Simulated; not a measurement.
# GaF: what a guessed cell relaxes into

The task: take a trial cell of GaF to zero force and stress.

Program: an electronic-structure code. Level of theory: DFT PBE, scalar-relativistic, plane waves, PAW. These are calculated values, not measurements.

## (1) Starting point

Symmetry: P4/mmm, No. 123, tetragonal system. The conventional cell has a = 2.888 Å, b = 2.888 Å, c = 3.916 Å, α = 90.00°, β = 90.00°, γ = 90.00°. Ga (site symmetry 4/mmm) is surrounded by 8 F at 2.83 Å and 4 Ga at 2.89 Å. F (site symmetry 4/mmm) is surrounded by 8 Ga at 2.83 Å and 4 F at 2.89 Å.

Coordinates:

```
Ga F
1.0
     2.88766    0.00000    0.00000
     0.00000    2.88766    0.00000
     0.00000    0.00000    3.91613
Ga F
1 1
Direct
  0.00000 0.00000 0.00000
  0.50000 0.50000 0.50000
```

A structure generator made this guess: species swapped into a database cell of MgIn (P4/mmm, No. 123), with F on the Mg sites and Ga on the In sites. Lengths come from tabulated atomic sizes and are only a guess.

## (2) Probe: one point on a coarse mesh

Input file input.yaml:

```yaml
crystal:
  lattice:
    - [2.8876551, 0.0, 0.0]
    - [0.0, 2.8876551, 0.0]
    - [0.0, 0.0, 3.9161309]
  atoms:
    - { symbol: Ga, position: [0.0, 0.0, 0.0] }
    - { symbol: F, position: [0.5, 0.5, 0.5] }
basis:
  ecutwfc: 420
kpoints:
  mp_grid: { grid: [6, 6, 4] }
hamiltonian:
  xc: pbe
scf:
  occupations: { method: gaussian, width: 0.1 }
  lower_state_search: "off"
output:
  forces: true
  stress: true
  eigenvalues: true
```

Command:

```
$ dft run input.yaml --threads 1 --pin off --max-ram 2048MiB --backend cpu --events-out ev --progress --plain --runs-dir out
```

The session goes on with these runs: rough relaxation on the coarse mesh; another rough relaxation; final relaxation.

**Question.** What will these runs give? Wanted: conventional cell; volume; energy over the elements; gap on the mesh.

As calculated:

| quantity | value |
| --- | --- |
| symmetry at the end (tolerance 0.02 Å) | space group Pm-3m (No. 221) |
| conventional cell | a = 3.166 Å, b = 3.166 Å, c = 3.166 Å, α = 90.00°, β = 90.00°, γ = 90.00° |
| volume | 15.87 Å³/atom |
| energy over the elements (uncorrected; H, N, O, F and Cl as molecules) | -1.34 eV/atom |
| gap on the mesh | 0.34 eV |

What this shows: The symmetry goes from space group P4/mmm (No. 123) to space group Pm-3m (No. 221), and the volume per atom shrinks by 2.8 % from the first guess. A negative formation energy is needed for stability but isn't enough; other structures and compounds were not set against it here. No finished test with a distortion of lower symmetry is shown, so the end may be a saddle point.

Wall time of the runs with 2 atoms in the input, where recorded: PBE single point, 0.58 s; PBE cell relaxation (3 runs), 1 to 5 s each. They ran on one thread of AMD EPYC 9R45 (Zen 5). The times give a sense of scale, and aren't a controlled comparison. The hosts were shared, and the program was a development build.
